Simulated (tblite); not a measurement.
# BSiH5SO (SMILES OB([SiH3])S) at GFN2-xTB

Aim: a structure relaxation of BSiH5SO. Input form: a Python script.

The results are computed with tblite 0.8.0.

34 further runs of the same task are left out: 34 set aside as unsound or not needed.

**1. Starting point**

BSiH5SO has 9 atoms, charge 0, and is taken as a singlet. SMILES: `OB([SiH3])S`. The coordinates come from a GFN2-xTB relaxation. This is one conformer, not always the lowest. The run starts from this shape.

Bond lengths: O1–B2 1.331 Å, B2–Si3 1.979 Å, B2–S4 1.834 Å, O1–H5 0.960 Å, Si3–H6 1.471 Å, Si3–H7 1.463 Å, Si3–H8 1.473 Å, S4–H9 1.325 Å. Some angles: O1–B2–Si3 118.7°, O1–B2–S4 118.3°, Si3–B2–S4 122.9°, B2–O1–H5 120.3°, B2–Si3–H6 112.0°, B2–Si3–H7 113.4°, B2–Si3–H8 112.1°, B2–S4–H9 98.5°, H6–Si3–H7 107.1°, H6–Si3–H8 104.7°.

**2. A structure relaxation at GFN2-xTB**

geom.xyz reads:

```xyz
9

O     -0.437860     0.775070    -1.688040
B     -0.478230     0.349700    -0.427520
Si     1.096490    -0.596100     0.307690
S     -1.986750     0.690170     0.558390
H     -1.184390     1.247820    -2.063510
H      1.896280     0.268720     1.187970
H      1.998310    -1.112850    -0.722500
H      0.710690    -1.737290     1.155470
H     -1.614560     0.114770     1.692070
```

job.py reads:

```python
import json
import numpy as np
from tblite.interface import Calculator
from tblite.interface import symbols_to_numbers
from scipy.optimize import minimize

symbols = list(map(str, np.loadtxt("geom.xyz", skiprows=2, usecols=0, dtype=str, ndmin=1)))
numbers = np.array(symbols_to_numbers(symbols))
positions = np.loadtxt("geom.xyz", skiprows=2, usecols=(1, 2, 3), ndmin=2) / 0.52917721

calc = Calculator("GFN2-xTB", numbers, positions, charge=0, uhf=0)
calc.set("verbosity", 0)
calc.set("accuracy", 0.01)
last, frames, energies, grads = [None], [], [], []

def fun(x):
    calc.update(x.reshape(-1, 3))
    last[0] = calc.singlepoint(last[0])
    return float(last[0].get('energy')), last[0].get('gradient').ravel()

def show(x):
    e, g = fun(x)
    frames.append(x.reshape(-1, 3).tolist())
    energies.append(e)
    grads.append(g.reshape(-1, 3).tolist())
    print(f"{len(energies) - 1:4d} {e:16.9f} {np.abs(g).max():12.3e} {np.linalg.norm(g):12.3e}")

print("step      energy/Eh       max grad     grad norm")
show(positions.ravel())
opt = minimize(fun, positions.ravel(), jac=True, method="BFGS", callback=show, options={"gtol": 3e-05, "maxiter": 500})
print("converged:", opt.success, "-", opt.message)
fun(opt.x)
result = last[0]
final = opt.x.reshape(-1, 3)
print("final geometry (angstrom)")
for s, p in zip(symbols, final * 0.529177210903):
    print(f"{s:<2} {p[0]:12.6f} {p[1]:12.6f} {p[2]:12.6f}")
print(f"Energy: {result.get('energy') * 627.5095:.8f} kcal/mol")
eps = np.atleast_2d(result.get("orbital-energies")) * 27.211386
occ = np.atleast_2d(result.get("orbital-occupations"))
filled = occ.sum(axis=0) if eps.shape[0] == 1 else occ[0]
homo = np.nonzero(filled > 0.5)[0].max()
print("  MO   occupation   energy/eV")
for i in range(max(0, homo - 4), min(eps.shape[1], homo + 5)):
    print(f"{i + 1:4d} {filled[i]:10.4f} {eps[0, i]:12.4f}")
mu = result.get("dipole") * 2.541746
print(f"Dipole moment: {np.linalg.norm(mu):.4f} D, components " + " ".join(f"{c:.4f}" for c in mu))
q = result.get("charges")
print("Charges:", " ".join(f"{s}{i + 1}={c:+.4f}" for i, (s, c) in enumerate(zip(symbols, q))))
out = {k: np.asarray(result.get(k)).tolist() for k in ("energy", "gradient", "charges", "dipole", "orbital-energies", "orbital-occupations")}
out.update(symbols=symbols, positions=(positions * 0.529177210903).tolist(), final=final.tolist(), frames=frames, step_energies=energies, grads=grads, success=bool(opt.success))
json.dump(out, open("results.json", "w"))
```

Launch:

```sh
$ python job.py
```

The program printed:

```text
step      energy/Eh       max grad     grad norm
   0    -12.870841215    1.588e-04    3.824e-04
   1    -12.870841323    1.031e-04    2.184e-04
   2    -12.870841396    8.959e-05    1.537e-04
   3    -12.870841428    7.087e-05    1.468e-04
   4    -12.870841471    5.606e-05    1.403e-04
   5    -12.870841503    4.699e-05    1.259e-04
   6    -12.870841528    3.575e-05    1.006e-04
   7    -12.870841542    3.708e-05    8.273e-05
   8    -12.870841553    3.333e-05    8.215e-05
   9    -12.870841567    4.358e-05    9.940e-05
  10    -12.870841590    5.760e-05    1.280e-04
  11    -12.870841623    6.687e-05    1.534e-04
  12    -12.870841663    6.087e-05    1.540e-04
  13    -12.870841700    7.514e-05    1.321e-04
  14    -12.870841728    7.062e-05    1.180e-04
  15    -12.870841753    7.344e-05    1.267e-04
  16    -12.870841787    6.831e-05    1.584e-04
  17    -12.870841842    1.029e-04    2.104e-04
  18    -12.870841936    1.746e-04    2.747e-04
  19    -12.870842090    2.439e-04    3.402e-04
  20    -12.870842322    2.864e-04    3.784e-04
  21    -12.870842531    2.356e-04    3.196e-04
  22    -12.870842655    1.194e-04    2.152e-04
  23    -12.870842730    7.763e-05    1.828e-04
  24    -12.870842791    9.322e-05    2.129e-04
  25    -12.870842889    1.271e-04    2.619e-04
  26    -12.870843037    1.600e-04    2.960e-04
  27    -12.870843195    1.287e-04    2.685e-04
  28    -12.870843297    9.688e-05    2.126e-04
  29    -12.870843374    7.367e-05    1.990e-04
  30    -12.870843450    7.999e-05    2.208e-04
  31    -12.870843552    9.113e-05    2.403e-04
  32    -12.870843654    9.138e-05    2.246e-04
  33    -12.870843738    9.029e-05    2.049e-04
  34    -12.870843817    8.896e-05    2.255e-04
  35    -12.870843937    1.436e-04    2.931e-04
  36    -12.870844132    1.694e-04    3.797e-04
  37    -12.870844445    2.143e-04    4.597e-04
  38    -12.870844930    2.718e-04    5.304e-04
  39    -12.870845587    2.932e-04    6.156e-04
  40    -12.870846564    3.325e-04    7.810e-04
  41    -12.870847959    5.801e-04    1.070e-03
  42    -12.870849667    5.980e-04    1.149e-03
  43    -12.870851375    3.660e-04    8.851e-04
  44    -12.870851921    2.915e-04    6.971e-04
  45    -12.870852702    2.062e-04    5.674e-04
  46    -12.870853338    2.051e-04    5.337e-04
  47    -12.870854114    1.962e-04    5.367e-04
  48    -12.870854957    2.071e-04    5.085e-04
  49    -12.870855924    1.896e-04    4.082e-04
  50    -12.870856930    1.640e-04    4.136e-04
  51    -12.870857485    2.615e-04    6.142e-04
  52    -12.870858001    2.983e-04    6.665e-04
  53    -12.870858912    2.907e-04    6.458e-04
  54    -12.870860400    2.713e-04    5.731e-04
  55    -12.870862232    3.010e-04    5.170e-04
  56    -12.870863300    2.554e-04    4.508e-04
  57    -12.870863736    2.494e-04    4.682e-04
  58    -12.870864361    1.967e-04    4.093e-04
  59    -12.870864796    1.794e-04    4.076e-04
  60    -12.870865292    1.879e-04    4.245e-04
  61    -12.870865789    1.768e-04    3.852e-04
  62    -12.870866054    2.603e-04    5.328e-04
  63    -12.870866436    1.485e-04    3.248e-04
  64    -12.870866746    9.316e-05    1.878e-04
  65    -12.870866885    1.219e-04    1.809e-04
  66    -12.870866930    1.089e-04    1.602e-04
  67    -12.870866991    5.494e-05    1.108e-04
  68    -12.870867033    4.995e-05    9.780e-05
  69    -12.870867090    5.201e-05    1.150e-04
  70    -12.870867139    6.825e-05    1.236e-04
  71    -12.870867169    5.005e-05    9.902e-05
  72    -12.870867185    2.480e-05    6.218e-05
converged: True - Optimization terminated successfully.
final geometry (angstrom)
O     -0.495177     0.655388    -1.725360
B     -0.481813     0.339717    -0.432461
Si     1.090441    -0.609164     0.302990
S     -1.928517     0.807868     0.592925
H     -1.248077     1.116954    -2.102585
H      1.731061     0.148083     1.390737
H      2.123262    -0.886970    -0.695454
H      0.721086    -1.895927     0.915250
H     -1.512287     0.324061     1.753978
Energy: -8076.59143152 kcal/mol
  MO   occupation   energy/eV
   8     2.0000     -12.2802
   9     2.0000     -11.6356
  10     2.0000     -11.5698
  11     2.0000     -10.6125
  12     2.0000     -10.3791
  13     0.0000      -6.4358
  14     0.0000      -5.0586
  15     0.0000      -4.8563
  16     0.0000      -4.3431
Dipole moment: 1.0734 D, components -0.1945 0.3331 -1.0017
Charges: O1=-0.4367 B2=+0.3054 Si3=+0.3807 S4=-0.3775 H5=+0.3077 H6=-0.1143 H7=-0.1076 H8=-0.1145 H9=+0.1568
```

Wall time 2.5 s (1 thread of Intel Xeon at 2.50GHz (Skylake/Cascade Lake), shared host); peak memory 0.081 GiB.

Steps, from the record of the run:

```
step  energy from the first frame kept (eV)  largest force (eV/Å)
   0                                 0.0000                0.0100
   3                                 0.0000                0.0042
   6                                 0.0000                0.0022
   9                                 0.0000                0.0027
  12                                 0.0000                0.0036
  15                                 0.0000                0.0042
  18                                 0.0000                0.0092
  21                                 0.0000                0.0121
  24                                 0.0000                0.0067
  27                                -0.0001                0.0079
  30                                -0.0001                0.0055
  33                                -0.0001                0.0049
  36                                -0.0001                0.0117
  39                                -0.0001                0.0163
  42                                -0.0002                0.0365
  45                                -0.0003                0.0158
  48                                -0.0004                0.0137
  51                                -0.0004                0.0152
  54                                -0.0005                0.0157
  57                                -0.0006                0.0141
  60                                -0.0007                0.0108
  63                                -0.0007                0.0094
  66                                -0.0007                0.0057
  69                                -0.0007                0.0033
  72                                -0.0007                0.0013
```

After the run. Bond lengths: O1–B2 1.331 Å, B2–Si3 1.978 Å, B2–S4 1.834 Å, O1–H5 0.960 Å, Si3–H6 1.472 Å, Si3–H7 1.463 Å, Si3–H8 1.472 Å, S4–H9 1.325 Å. Some angles: O1–B2–Si3 118.9°, O1–B2–S4 118.3°, Si3–B2–S4 122.8°, B2–O1–H5 120.2°, B2–Si3–H6 112.0°, B2–Si3–H7 113.5°, B2–Si3–H8 112.0°, B2–S4–H9 98.6°, H6–Si3–H7 107.1°, H6–Si3–H8 104.6°.

**3. Results**

At GFN2-xTB:

| quantity | value |
| --- | --- |
| total energy at the end | -12.87087 Eh |
| dipole moment | 1.07 D |
| HOMO energy | -10.38 eV |
| LUMO energy | -6.44 eV |
| HOMO–LUMO gap | 3.94 eV |

At the final geometry: Bond lengths: O1–B2 1.331 Å, B2–Si3 1.978 Å, B2–S4 1.834 Å, O1–H5 0.960 Å, Si3–H6 1.472 Å, Si3–H7 1.463 Å, Si3–H8 1.472 Å, S4–H9 1.325 Å. Some angles: O1–B2–Si3 118.9°, O1–B2–S4 118.3°, Si3–B2–S4 122.8°, B2–O1–H5 120.2°, B2–Si3–H6 112.0°, B2–Si3–H7 113.5°, B2–Si3–H8 112.0°, B2–S4–H9 98.6°, H6–Si3–H7 107.1°, H6–Si3–H8 104.6°. The optimisation took 72 steps and changed the energy by -0.001 eV.
